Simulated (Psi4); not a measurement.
# AgI (SMILES [Ag][I]) in Psi4

Aim: the charge distribution of AgI.

The results are computed with Psi4 1.11.

2 further runs of the same task are left out: 1 that didn't finish, 1 set aside as unsound or not needed.

## Step 1: The system as given

AgI: 2 atoms, total charge 0, spin state singlet. As SMILES, `[Ag][I]`. Geometry: the measured bond length.

Bond lengths: Ag1–I2 2.545 Å.

## Step 2: The job

The input, calc.py:

```python
import psi4

psi4.set_memory('1600 MB')
psi4.set_num_threads(1)
psi4.core.set_output_file('agi.out', False)

molecule = psi4.geometry("""
0 1
Ag
I 1 2.544621
symmetry c1
""")

psi4.set_options({
    'basis': 'def2-TZVP',
    'scf_type': 'cd',
    'docc': [23],
})

e_tot, wfn = psi4.energy('hf-d3bj2b', return_wfn=True)
psi4.oeprop(wfn, 'MULLIKEN_CHARGES', 'MAYER_INDICES', 'NO_OCCUPATIONS', 'ESP_AT_NUCLEI')
print(f'hf-d3bj2b energy: {e_tot:.10f} Eh')
```

Run with:

```bash
$ python calc.py
```

agi.out:

```text
=> Loading Basis Set <=

    Name: DEF2-TZVP
    Role: ORBITAL
    Keyword: BASIS

    !!!  WARNING: ECP capability is in beta. Please check occupations closely.  !!!

   => HF-D3(BJ): Empirical Dispersion <=

        s6 =       1.000000
        s8 =       0.917100
        a1 =       0.338500
        a2 =       2.883000
```

On the terminal:

```text
Traceback (most recent call last):
  File "calc.py", line 20, in <module>
    e_tot, wfn = psi4.energy('hf-d3bj2b', return_wfn=True)
RuntimeError:
Fatal Error: Got 23 alpha electrons, expected 22.
DOCC and SOCC must specify the occupation of all electrons or none.
```

Run time: 0.73 s. Hardware: 1 thread of Intel Xeon 6975P-C (Granite Rapids), shared host; peak memory 0.14 GiB.

## Step 3: Diagnosis

The program refused the input.

The log says `Fatal Error: Got 23 alpha electrons, expected 22.`. Cause: the orbital occupation or active space doesn't match the electron count or the lowest state. To mend it: docc at its default in place of (23).
